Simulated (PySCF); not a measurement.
# IBr⁻: changing the method, part 2 of 3

PySCF 2.14.0; each run moves one setting of the base script, with the edits that it forces. The steps go on from the part before.

## Step 4: Geometry optimisation

Edit 2 changes step after the SCF: tddft → optimize.

input.py reads:

```python
from pyscf import gto, scf
from pyscf.geomopt.geometric_solver import optimize

mol = gto.M(
    atom='I 0 0 0; Br 0 0 2.525',
    basis='sbkjc',
    ecp={'I': 'sbkjc', 'Br': 'sbkjc'},
    charge=-1,
    spin=1,
    verbose=4,
)
mf = scf.UHF(mol)
mf.kernel()
mol_eq = optimize(mf, maxsteps=30)
print('optimised geometry (angstrom)')
print(mol_eq.tostring('raw'))
print('orbital energies (hartree):', [e[max(0, n-3):n+3].round(4) for e, n in zip(mf.mo_energy, mol.nelec)])
```

Run with:

```sh
OMP_NUM_THREADS=1 python input.py
```

Log:

```text
PySCF version 2.14.0

[INPUT] verbose = 4
[INPUT] num. atoms = 2
[INPUT] num. electrons = 15
[INPUT] charge = -1
[INPUT] spin (= nelec alpha-beta = 2S) = 1
[INPUT] symmetry False subgroup None
[INPUT] Mole.unit = angstrom
[INPUT] Symbol           X                Y                Z      unit          X                Y                Z       unit  Magmom
[INPUT]  1 I      0.000000000000   0.000000000000   0.000000000000 AA    0.000000000000   0.000000000000   0.000000000000 Bohr   0.0
[INPUT]  2 Br     0.000000000000   0.000000000000   2.525000000000 AA    0.000000000000   0.000000000000   4.771558464527 Bohr   0.0

nuclear repulsion = 10.2691815188436
number of shells = 8
number of NR pGTOs = 40
number of NR cGTOs = 16
basis = sbkjc
ecp = {'I': 'sbkjc', 'Br': 'sbkjc'}

******** <class 'pyscf.scf.uhf.UHF'> ********
method = UHF
initial guess = minao
damping factor = 0
level_shift factor = 0
DIIS = <class 'pyscf.scf.diis.CDIIS'>
diis_start_cycle = 1
diis_space = 8
diis_damp = 0
SCF conv_tol = 1e-09
SCF conv_tol_grad = None
SCF max_cycles = 50
direct_scf = True
direct_scf_tol = 1e-13
number electrons alpha = 8  beta = 7
Set gradient conv threshold to 3.16228e-05
init E= -23.7305410114705
[... the frontier-level lines of each cycle are left out ...]

cycle= 1 E= -24.3882231005224  delta_E= -0.658  |g|= 0.0931  |ddm|= 2.33
cycle= 2 E= -24.3967074966484  delta_E= -0.00848  |g|= 0.0149  |ddm|= 0.243
cycle= 3 E= -24.3970266644672  delta_E= -0.000319  |g|= 0.00443  |ddm|= 0.0894
cycle= 4 E= -24.3970659831789  delta_E= -3.93e-05  |g|= 0.00168  |ddm|= 0.0258
cycle= 5 E= -24.3970734654047  delta_E= -7.48e-06  |g|= 0.000428  |ddm|= 0.0134
cycle= 6 E= -24.3970738894087  delta_E= -4.24e-07  |g|= 8.91e-05  |ddm|= 0.00274
cycle= 7 E= -24.3970739105727  delta_E= -2.12e-08  |g|= 3.01e-05  |ddm|= 0.000424
cycle= 8 E= -24.3970739136412  delta_E= -3.07e-09  |g|= 8.42e-06  |ddm|= 0.000188
cycle= 9 E= -24.397073913926  delta_E= -2.85e-10  |g|= 2.9e-06  |ddm|= 4.6e-05
Extra cycle  E= -24.3970739139461  delta_E= -2.01e-11  |g|= 1.71e-06  |ddm|= 7.69e-06
converged SCF energy = -24.3970739139461  <S^2> = 0.7521666  2S+1 = 2.0021654
Create scanner for <class 'pyscf.grad.uhf.Gradients'>
Create scanner for <class 'pyscf.scf.uhf.UHF'>
input.py

Current date and time:

#|     Arguments passed to driver run_optimizer():      |#
logIni                    <dir>
maxiter                   30
----------------------------------------------------------
Custom engine selected.
Bonds will be generated from interatomic distances less than 1.20 times sum of covalent radii
6 internal coordinates being used (instead of 6 Cartesians)
Internal coordinate system (atoms numbered from 1):
Distance 1-2
Translation-X 1-2
Translation-Y 1-2
Translation-Z 1-2
Rotation-A 1-2
Rotation-B 1-2
Rotation-C 1-2
> ===== Optimization Info: ====
> Job type: Energy minimization
> Maximum number of optimization cycles: 30
> Initial / maximum trust radius (Angstrom): 0.100 / 0.300
> Convergence Criteria:
> Will converge when all 5 criteria are reached:
>  |Delta-E| < 1.00e-06
>  RMS-Grad  < 3.00e-04
>  Max-Grad  < 4.50e-04
>  RMS-Disp  < 1.20e-03
>  Max-Disp  < 1.80e-03
> === End Optimization Info ===

Geometry optimization cycle 1
Cartesian coordinates (Angstrom)
 Atom        New coordinates             dX        dY        dZ
   I   0.000000   0.000000   0.000000    0.000000  0.000000  0.000000
  Br   0.000000   0.000000   2.525000    0.000000  0.000000  0.000000

WARN: Mole.unit (angstrom) is changed to Bohr

New geometry
   1 I      0.000000000000   0.000000000000   0.000000000000 AA    0.000000000000   0.000000000000   0.000000000000 Bohr
   2 Br     0.000000000000   0.000000000000   2.525000000000 AA    0.000000000000   0.000000000000   4.771558464527 Bohr

******** <class 'pyscf.scf.hf.UHF_Scanner'> ********
method = UHF_Scanner
initial guess = minao
damping factor = 0
level_shift factor = 0
DIIS = <class 'pyscf.scf.diis.CDIIS'>
diis_start_cycle = 1
diis_space = 8
diis_damp = 0
SCF conv_tol = 1e-09
SCF conv_tol_grad = None
SCF max_cycles = 50
direct_scf = True
direct_scf_tol = 1e-13
number electrons alpha = 8  beta = 7
Set gradient conv threshold to 3.16228e-05
init E= -24.3970739139461
cycle= 1 E= -24.3970739139536  delta_E= -7.5e-12  |g|= 1.06e-06  |ddm|= 4.53e-06
Extra cycle  E= -24.3970739139565  delta_E= -2.91e-12  |g|= 6.61e-07  |ddm|= 2.83e-06
converged SCF energy = -24.3970739139565  <S^2> = 0.75216645  2S+1 = 2.0021653

******** <class 'pyscf.grad.rhf.Gradients_Scanner'> for <class 'pyscf.scf.hf.UHF_Scanner'> ********
unit = Eh/Bohr
--------------- UHF_Scanner gradients ---------------
         x                y                z
0 I     0.0000000000    -0.0000000000     0.1154703373
1 Br    -0.0000000000     0.0000000000    -0.1154703373
----------------------------------------------
cycle 1: E = -24.397073914  dE = -24.3971  norm(grad) = 0.1633
Step    0 : Gradient = 1.155e-01/1.155e-01 (rms/max) Energy = -24.3970739140
Hessian Eigenvalues: 5.00000e-02 5.00000e-02 5.00000e-02 ... 5.00000e-02 5.00000e-02 8.77489e-02

Geometry optimization cycle 2
Cartesian coordinates (Angstrom)
 Atom        New coordinates             dX        dY        dZ
   I  -0.000000   0.000000  -0.100000   -0.000000  0.000000 -0.100000
  Br   0.000000  -0.000000   2.625000    0.000000 -0.000000  0.100000
New geometry
   1 I     -0.000000000000   0.000000000000  -0.100000000003 AA   -0.000000000000   0.000000000000  -0.188972612463 Bohr
   2 Br     0.000000000000  -0.000000000000   2.625000000003 AA    0.000000000000  -0.000000000000   4.960531076989 Bohr

******** <class 'pyscf.scf.hf.UHF_Scanner'> ********
method = UHF_Scanner
initial guess = minao
damping factor = 0
level_shift factor = 0
DIIS = <class 'pyscf.scf.diis.CDIIS'>
diis_start_cycle = 1
diis_space = 8
diis_damp = 0
SCF conv_tol = 1e-09
SCF conv_tol_grad = None
SCF max_cycles = 50
direct_scf = True
direct_scf_tol = 1e-13
number electrons alpha = 8  beta = 7
Set gradient conv threshold to 3.16228e-05
init E= -24.4386853755896
cycle= 1 E= -24.4273838389302  delta_E= 0.0113  |g|= 0.0271  |ddm|= 0.446
cycle= 2 E= -24.4281393673256  delta_E= -0.000756  |g|= 0.00473  |ddm|= 0.084
cycle= 3 E= -24.4281638489694  delta_E= -2.45e-05  |g|= 0.00146  |ddm|= 0.0106
cycle= 4 E= -24.4281676916143  delta_E= -3.84e-06  |g|= 0.000384  |ddm|= 0.00507
cycle= 5 E= -24.4281681854737  delta_E= -4.94e-07  |g|= 0.000204  |ddm|= 0.0015
cycle= 6 E= -24.4281683582907  delta_E= -1.73e-07  |g|= 9.88e-05  |ddm|= 0.000967
cycle= 7 E= -24.42816841565  delta_E= -5.74e-08  |g|= 1.49e-05  |ddm|= 0.000793
cycle= 8 E= -24.4281684165004  delta_E= -8.5e-10  |g|= 3.07e-06  |ddm|= 0.000104
Extra cycle  E= -24.4281684165188  delta_E= -1.84e-11  |g|= 1.51e-06  |ddm|= 1.12e-05
converged SCF energy = -24.4281684165188  <S^2> = 0.75333981  2S+1 = 2.003337

******** <class 'pyscf.grad.rhf.Gradients_Scanner'> for <class 'pyscf.scf.hf.UHF_Scanner'> ********
unit = Eh/Bohr
--------------- UHF_Scanner gradients ---------------
         x                y                z
0 I     0.0000000000    -0.0000000000     0.0548120750
1 Br    -0.0000000000     0.0000000000    -0.0548120750
----------------------------------------------
cycle 2: E = -24.4281684165  dE = -0.0310945  norm(grad) = 0.077516
Step    1 : Displace = 1.000e-01/1.000e-01 (rms/max) Trust = 1.000e-01 (=) Grad = 5.481e-02/5.481e-02 (rms/max) E (change) = -24.4281684165 (-3.109e-02) Quality = 0.832
Hessian Eigenvalues: 5.00000e-02 5.00000e-02 5.00000e-02 ... 5.00000e-02 5.00000e-02 1.60495e-01

Geometry optimization cycle 3
Cartesian coordinates (Angstrom)
 Atom        New coordinates             dX        dY        dZ
   I  -0.000000  -0.000000  -0.190362   -0.000000 -0.000000 -0.090362
  Br   0.000000   0.000000   2.715362    0.000000  0.000000  0.090362
New geometry
   1 I     -0.000000000000  -0.000000000000  -0.190362092377 AA   -0.000000000000  -0.000000000000  -0.359732219092 Bohr
   2 Br     0.000000000000   0.000000000000   2.715362092377 AA    0.000000000000   0.000000000000   5.131290683619 Bohr

******** <class 'pyscf.scf.hf.UHF_Scanner'> ********
method = UHF_Scanner
initial guess = minao
damping factor = 0
level_shift factor = 0
DIIS = <class 'pyscf.scf.diis.CDIIS'>
diis_start_cycle = 1
diis_space = 8
diis_damp = 0
SCF conv_tol = 1e-09
SCF conv_tol_grad = None
SCF max_cycles = 50
direct_scf = True
direct_scf_tol = 1e-13
number electrons alpha = 8  beta = 7
Set gradient conv threshold to 3.16228e-05
init E= -24.4475844191641
cycle= 1 E= -24.4407856920062  delta_E= 0.0068  |g|= 0.0157  |ddm|= 0.233
cycle= 2 E= -24.4410399392472  delta_E= -0.000254  |g|= 0.00286  |ddm|= 0.0427
cycle= 3 E= -24.441049054936  delta_E= -9.12e-06  |g|= 0.000883  |ddm|= 0.00623
cycle= 4 E= -24.441050335038  delta_E= -1.28e-06  |g|= 0.000206  |ddm|= 0.0026
cycle= 5 E= -24.4410504874904  delta_E= -1.52e-07  |g|= 0.000127  |ddm|= 0.000679
cycle= 6 E= -24.4410505583949  delta_E= -7.09e-08  |g|= 7.68e-05  |ddm|= 0.000515
cycle= 7 E= -24.4410506050023  delta_E= -4.66e-08  |g|= 1.16e-05  |ddm|= 0.000761
cycle= 8 E= -24.4410506056998  delta_E= -6.98e-10  |g|= 2.41e-06  |ddm|= 9.75e-05
Extra cycle  E= -24.4410506057107  delta_E= -1.09e-11  |g|= 1.21e-06  |ddm|= 7.33e-06
converged SCF energy = -24.4410506057107  <S^2> = 0.75486932  2S+1 = 2.0048634

******** <class 'pyscf.grad.rhf.Gradients_Scanner'> for <class 'pyscf.scf.hf.UHF_Scanner'> ********
unit = Eh/Bohr
--------------- UHF_Scanner gradients ---------------
         x                y                z
0 I     0.0000000000     0.0000000000     0.0234547755
1 Br    -0.0000000000    -0.0000000000    -0.0234547755
----------------------------------------------
cycle 3: E = -24.4410506057  dE = -0.0128822  norm(grad) = 0.0331701
[... 2 lines left out ...]

Geometry optimization cycle 4
Cartesian coordinates (Angstrom)
 Atom        New coordinates             dX        dY        dZ
   I  -0.000000  -0.000000  -0.257952   -0.000000 -0.000000 -0.067589
  Br   0.000000   0.000000   2.782952    0.000000  0.000000  0.067589
New geometry
   1 I     -0.000000000000  -0.000000000000  -0.257951541187 AA   -0.000000000000  -0.000000000000  -0.487457766253 Bohr
   2 Br     0.000000000000   0.000000000000   2.782951541187 AA    0.000000000000   0.000000000000   5.259016230780 Bohr

******** <class 'pyscf.scf.hf.UHF_Scanner'> ********
method = UHF_Scanner
initial guess = minao
damping factor = 0
level_shift factor = 0
DIIS = <class 'pyscf.scf.diis.CDIIS'>
diis_start_cycle = 1
diis_space = 8
diis_damp = 0
SCF conv_tol = 1e-09
SCF conv_tol_grad = None
SCF max_cycles = 50
direct_scf = True
direct_scf_tol = 1e-13
number electrons alpha = 8  beta = 7
Set gradient conv threshold to 3.16228e-05
init E= -24.4472101918867
cycle= 1 E= -24.4450163573228  delta_E= 0.00219  |g|= 0.00781  |ddm|= 0.118
cycle= 2 E= -24.4450796240423  delta_E= -6.33e-05  |g|= 0.00154  |ddm|= 0.0196
cycle= 3 E= -24.4450823393363  delta_E= -2.72e-06  |g|= 0.000448  |ddm|= 0.00337
cycle= 4 E= -24.4450826372361  delta_E= -2.98e-07  |g|= 8.12e-05  |ddm|= 0.00124
cycle= 5 E= -24.4450826559221  delta_E= -1.87e-08  |g|= 4.41e-05  |ddm|= 0.000235
cycle= 6 E= -24.4450826629167  delta_E= -6.99e-09  |g|= 2.99e-05  |ddm|= 0.000139
cycle= 7 E= -24.4450826712211  delta_E= -8.3e-09  |g|= 9.36e-06  |ddm|= 0.000292
cycle= 8 E= -24.4450826719691  delta_E= -7.48e-10  |g|= 1.82e-06  |ddm|= 0.000109
Extra cycle  E= -24.4450826719755  delta_E= -6.42e-12  |g|= 9.99e-07  |ddm|= 4.87e-06
converged SCF energy = -24.4450826719755  <S^2> = 0.75616058  2S+1 = 2.0061511

******** <class 'pyscf.grad.rhf.Gradients_Scanner'> for <class 'pyscf.scf.hf.UHF_Scanner'> ********
unit = Eh/Bohr
--------------- UHF_Scanner gradients ---------------
         x                y                z
0 I     0.0000000000     0.0000000000     0.0091442896
1 Br    -0.0000000000    -0.0000000000    -0.0091442896
----------------------------------------------
cycle 4: E = -24.445082672  dE = -0.00403207  norm(grad) = 0.012932
Step    3 : Displace = 6.759e-02/6.759e-02 (rms/max) Trust = 2.000e-01 (+) Grad = 9.144e-03/9.144e-03 (rms/max) E (change) = -24.4450826720 (-4.032e-03) Quality = 1.346
Hessian Eigenvalues: 5.00000e-02 5.00000e-02 5.00000e-02 ... 5.00000e-02 5.00000e-02 5.60205e-02

Geometry optimization cycle 5
Cartesian coordinates (Angstrom)
 Atom        New coordinates             dX        dY        dZ
   I  -0.000000  -0.000000  -0.301141   -0.000000 -0.000000 -0.043189
  Br   0.000000   0.000000   2.826141    0.000000  0.000000  0.043189
New geometry
   1 I     -0.000000000000  -0.000000000000  -0.301140675236 AA   -0.000000000000  -0.000000000000  -0.569073401163 Bohr
   2 Br     0.000000000000   0.000000000000   2.826140675236 AA    0.000000000000   0.000000000000   5.340631865690 Bohr

******** <class 'pyscf.scf.hf.UHF_Scanner'> ********
method = UHF_Scanner
initial guess = minao
damping factor = 0
level_shift factor = 0
DIIS = <class 'pyscf.scf.diis.CDIIS'>
diis_start_cycle = 1
diis_space = 8
diis_damp = 0
SCF conv_tol = 1e-09
SCF conv_tol_grad = None
SCF max_cycles = 50
direct_scf = True
direct_scf_tol = 1e-13
number electrons alpha = 8  beta = 7
Set gradient conv threshold to 3.16228e-05
init E= -24.4462071404263
cycle= 1 E= -24.4460194691349  delta_E= 0.000188  |g|= 0.0037  |ddm|= 0.0594
cycle= 2 E= -24.4460336519062  delta_E= -1.42e-05  |g|= 0.00079  |ddm|= 0.00876
cycle= 3 E= -24.4460343853688  delta_E= -7.33e-07  |g|= 0.000208  |ddm|= 0.00176
cycle= 4 E= -24.4460344479903  delta_E= -6.26e-08  |g|= 3.54e-05  |ddm|= 0.000568
cycle= 5 E= -24.4460344497399  delta_E= -1.75e-09  |g|= 8.76e-06  |ddm|= 8.84e-05
cycle= 6 E= -24.4460344499682  delta_E= -2.28e-10  |g|= 4.91e-06  |ddm|= 2.69e-05
Extra cycle  E= -24.4460344500487  delta_E= -8.05e-11  |g|= 3.62e-06  |ddm|= 1.38e-05
converged SCF energy = -24.4460344500487  <S^2> = 0.75701697  2S+1 = 2.0070047

******** <class 'pyscf.grad.rhf.Gradients_Scanner'> for <class 'pyscf.scf.hf.UHF_Scanner'> ********
unit = Eh/Bohr
--------------- UHF_Scanner gradients ---------------
         x                y                z
0 I     0.0000000000     0.0000000000     0.0028274909
1 Br    -0.0000000000    -0.0000000000    -0.0028274909
----------------------------------------------
cycle 5: E = -24.44603445  dE = -0.000951778  norm(grad) = 0.00399868
Step    4 : Displace = 4.319e-02/4.319e-02 (rms/max) Trust = 2.828e-01 (+) Grad = 2.827e-03/2.827e-03 (rms/max) E (change) = -24.4460344500 (-9.518e-04) Quality = 1.275
Hessian Eigenvalues: 3.86985e-02 5.00000e-02 5.00000e-02 ... 5.00000e-02 5.00000e-02 5.00000e-02

Geometry optimization cycle 6
Cartesian coordinates (Angstrom)
 Atom        New coordinates             dX        dY        dZ
   I  -0.000000  -0.000000  -0.320473    0.000000 -0.000000 -0.019332
  Br   0.000000   0.000000   2.845473   -0.000000  0.000000  0.019332
New geometry
   1 I     -0.000000000000  -0.000000000000  -0.320472759198 AA   -0.000000000000  -0.000000000000  -0.605605745269 Bohr
   2 Br     0.000000000000   0.000000000000   2.845472759198 AA    0.000000000000   0.000000000000   5.377164209796 Bohr

******** <class 'pyscf.scf.hf.UHF_Scanner'> ********
method = UHF_Scanner
initial guess = minao
damping factor = 0
level_shift factor = 0
DIIS = <class 'pyscf.scf.diis.CDIIS'>
diis_start_cycle = 1
diis_space = 8
diis_damp = 0
SCF conv_tol = 1e-09
SCF conv_tol_grad = None
SCF max_cycles = 50
direct_scf = True
direct_scf_tol = 1e-13
number electrons alpha = 8  beta = 7
Set gradient conv threshold to 3.16228e-05
init E= -24.4458753580548
cycle= 1 E= -24.4461541708425  delta_E= -0.000279  |g|= 0.00139  |ddm|= 0.0235
cycle= 2 E= -24.4461561491284  delta_E= -1.98e-06  |g|= 0.000312  |ddm|= 0.00315
cycle= 3 E= -24.4461562687922  delta_E= -1.2e-07  |g|= 7.66e-05  |ddm|= 0.00072
cycle= 4 E= -24.4461562789352  delta_E= -1.01e-08  |g|= 2.11e-05  |ddm|= 0.000216
cycle= 5 E= -24.4461562803275  delta_E= -1.39e-09  |g|= 1.26e-05  |ddm|= 6.42e-05
cycle= 6 E= -24.4461562814415  delta_E= -1.11e-09  |g|= 9.66e-06  |ddm|= 6.47e-05
cycle= 7 E= -24.4461562825065  delta_E= -1.07e-09  |g|= 2.26e-06  |ddm|= 0.000126
cycle= 8 E= -24.4461562825586  delta_E= -5.21e-11  |g|= 5.29e-07  |ddm|= 2.92e-05
Extra cycle  E= -24.4461562825593  delta_E= -6.68e-13  |g|= 3.07e-07  |ddm|= 1.4e-06
converged SCF energy = -24.4461562825593  <S^2> = 0.75740226  2S+1 = 2.0073886

******** <class 'pyscf.grad.rhf.Gradients_Scanner'> for <class 'pyscf.scf.hf.UHF_Scanner'> ********
unit = Eh/Bohr
--------------- UHF_Scanner gradients ---------------
         x                y                z
0 I     0.0000000000     0.0000000000     0.0005595526
1 Br    -0.0000000000    -0.0000000000    -0.0005595526
----------------------------------------------
cycle 6: E = -24.4461562826  dE = -0.000121833  norm(grad) = 0.000791327
Step    5 : Displace = 1.933e-02/1.933e-02 (rms/max) Trust = 3.000e-01 (+) Grad = 5.596e-04/5.596e-04 (rms/max) E (change) = -24.4461562826 (-1.218e-04) Quality = 1.179
Hessian Eigenvalues: 3.10401e-02 5.00000e-02 5.00000e-02 ... 5.00000e-02 5.00000e-02 5.00000e-02

Geometry optimization cycle 7
Cartesian coordinates (Angstrom)
 Atom        New coordinates             dX        dY        dZ
   I  -0.000000  -0.000000  -0.325242   -0.000000 -0.000000 -0.004770
  Br   0.000000   0.000000   2.850242    0.000000  0.000000  0.004770
New geometry
   1 I     -0.000000000000  -0.000000000000  -0.325242429726 AA   -0.000000000000  -0.000000000000  -0.614619116271 Bohr
   2 Br     0.000000000000   0.000000000000   2.850242429726 AA    0.000000000000   0.000000000000   5.386177580797 Bohr

******** <class 'pyscf.scf.hf.UHF_Scanner'> ********
method = UHF_Scanner
initial guess = minao
damping factor = 0
level_shift factor = 0
DIIS = <class 'pyscf.scf.diis.CDIIS'>
diis_start_cycle = 1
diis_space = 8
diis_damp = 0
SCF conv_tol = 1e-09
SCF conv_tol_grad = None
SCF max_cycles = 50
direct_scf = True
direct_scf_tol = 1e-13
number electrons alpha = 8  beta = 7
Set gradient conv threshold to 3.16228e-05
init E= -24.4460476355132
cycle= 1 E= -24.4461616103391  delta_E= -0.000114  |g|= 0.000318  |ddm|= 0.00553
cycle= 2 E= -24.4461617139358  delta_E= -1.04e-07  |g|= 7.32e-05  |ddm|= 0.000709
cycle= 3 E= -24.4461617206876  delta_E= -6.75e-09  |g|= 1.75e-05  |ddm|= 0.000172
cycle= 4 E= -24.4461617212745  delta_E= -5.87e-10  |g|= 5.76e-06  |ddm|= 5e-05
Extra cycle  E= -24.4461617213821  delta_E= -1.08e-10  |g|= 4.09e-06  |ddm|= 1.57e-05
converged SCF energy = -24.4461617213821  <S^2> = 0.75749803  2S+1 = 2.007484

******** <class 'pyscf.grad.rhf.Gradients_Scanner'> for <class 'pyscf.scf.hf.UHF_Scanner'> ********
unit = Eh/Bohr
--------------- UHF_Scanner gradients ---------------
         x                y                z
0 I    -0.0000000000    -0.0000000000     0.0000467499
1 Br     0.0000000000     0.0000000000    -0.0000467499
----------------------------------------------
cycle 7: E = -24.4461617214  dE = -5.43882e-06  norm(grad) = 6.61143e-05
Step    6 : Displace = 4.770e-03/4.770e-03 (rms/max) Trust = 3.000e-01 (=) Grad = 4.675e-05/4.675e-05 (rms/max) E (change) = -24.4461617214 (-5.439e-06) Quality = 1.078
Hessian Eigenvalues: 2.84468e-02 5.00000e-02 5.00000e-02 ... 5.00000e-02 5.00000e-02 5.00000e-02

Geometry optimization cycle 8
Cartesian coordinates (Angstrom)
 Atom        New coordinates             dX        dY        dZ
   I  -0.000000  -0.000000  -0.325677    0.000000  0.000000 -0.000435
  Br   0.000000   0.000000   2.850677   -0.000000 -0.000000  0.000435
New geometry
   1 I     -0.000000000000  -0.000000000000  -0.325677258717 AA   -0.000000000000  -0.000000000000  -0.615440823975 Bohr
   2 Br     0.000000000000   0.000000000000   2.850677258717 AA    0.000000000000   0.000000000000   5.386999288501 Bohr

******** <class 'pyscf.scf.hf.UHF_Scanner'> ********
method = UHF_Scanner
initial guess = minao
damping factor = 0
level_shift factor = 0
DIIS = <class 'pyscf.scf.diis.CDIIS'>
diis_start_cycle = 1
diis_space = 8
diis_damp = 0
SCF conv_tol = 1e-09
SCF conv_tol_grad = None
SCF max_cycles = 50
direct_scf = True
direct_scf_tol = 1e-13
number electrons alpha = 8  beta = 7
Set gradient conv threshold to 3.16228e-05
init E= -24.4461502113525
cycle= 1 E= -24.4461617597631  delta_E= -1.15e-05  |g|= 2.9e-05  |ddm|= 0.000499
cycle= 2 E= -24.4461617606759  delta_E= -9.13e-10  |g|= 7.57e-06  |ddm|= 6.52e-05
Extra cycle  E= -24.4461617607797  delta_E= -1.04e-10  |g|= 3.58e-06  |ddm|= 1.74e-05
converged SCF energy = -24.4461617607797  <S^2> = 0.75750649  2S+1 = 2.0074925

******** <class 'pyscf.grad.rhf.Gradients_Scanner'> for <class 'pyscf.scf.hf.UHF_Scanner'> ********
unit = Eh/Bohr
--------------- UHF_Scanner gradients ---------------
         x                y                z
0 I    -0.0000000000    -0.0000000000     0.0000007376
1 Br     0.0000000000     0.0000000000    -0.0000007376
----------------------------------------------
cycle 8: E = -24.4461617608  dE = -3.93976e-08  norm(grad) = 1.04311e-06
Step    7 : Displace = 4.348e-04/4.348e-04 (rms/max) Trust = 3.000e-01 (=) Grad = 7.376e-07/7.376e-07 (rms/max) E (change) = -24.4461617608 (-3.940e-08) Quality = 1.026
Hessian Eigenvalues: 2.84468e-02 5.00000e-02 5.00000e-02 ... 5.00000e-02 5.00000e-02 5.00000e-02
Converged! =D

    #| If this code has benefited your research, please support us by citing: |#
    #| Wang, L.-P.; Song, C.C. (2016) "Geometry optimization made simple with |#
    #| translation and rotation coordinates", J. Chem, Phys. 144, 214108.     |#
    #|                                     |#
optimised geometry (angstrom)
I          -0.00000000       -0.00000000       -0.32567726
Br          0.00000000        0.00000000        2.85067726
orbital energies (hartree): [array([-0.1612, -0.1612, -0.0826,  0.4902,  0.5229,  0.5229]), array([-0.2205, -0.1438, -0.1438,  0.2132,  0.5288,  0.5288])]
```

Wall time 3.5 s (1 thread of Arm Neoverse V1, shared host).

This run: at the starting geometry E(SCF) = -24.397074 Eh (no change), 9 cycles, ⟨S²⟩ = 0.752, optimised bond 3.176 Å in 8 steps; the optimisation lowers the energy by 1.336 eV.

The steps of the relaxation:

| step | energy from step 1 (hartree) |
| --- | --- |
| 1 | 0.000000 |
| 2 | -0.031095 |
| 3 | -0.043977 |
| 4 | -0.048009 |
| 5 | -0.048961 |
| 6 | -0.049082 |
| 7 | -0.049088 |
| 8 | -0.049088 |

The bond:

| bond | before (Å) | after (Å) | change (Å) |
| --- | --- | --- | --- |
| I1–Br2 | 2.525 | 3.176 | +0.651 |

(Part 2 of 3 ends here.)
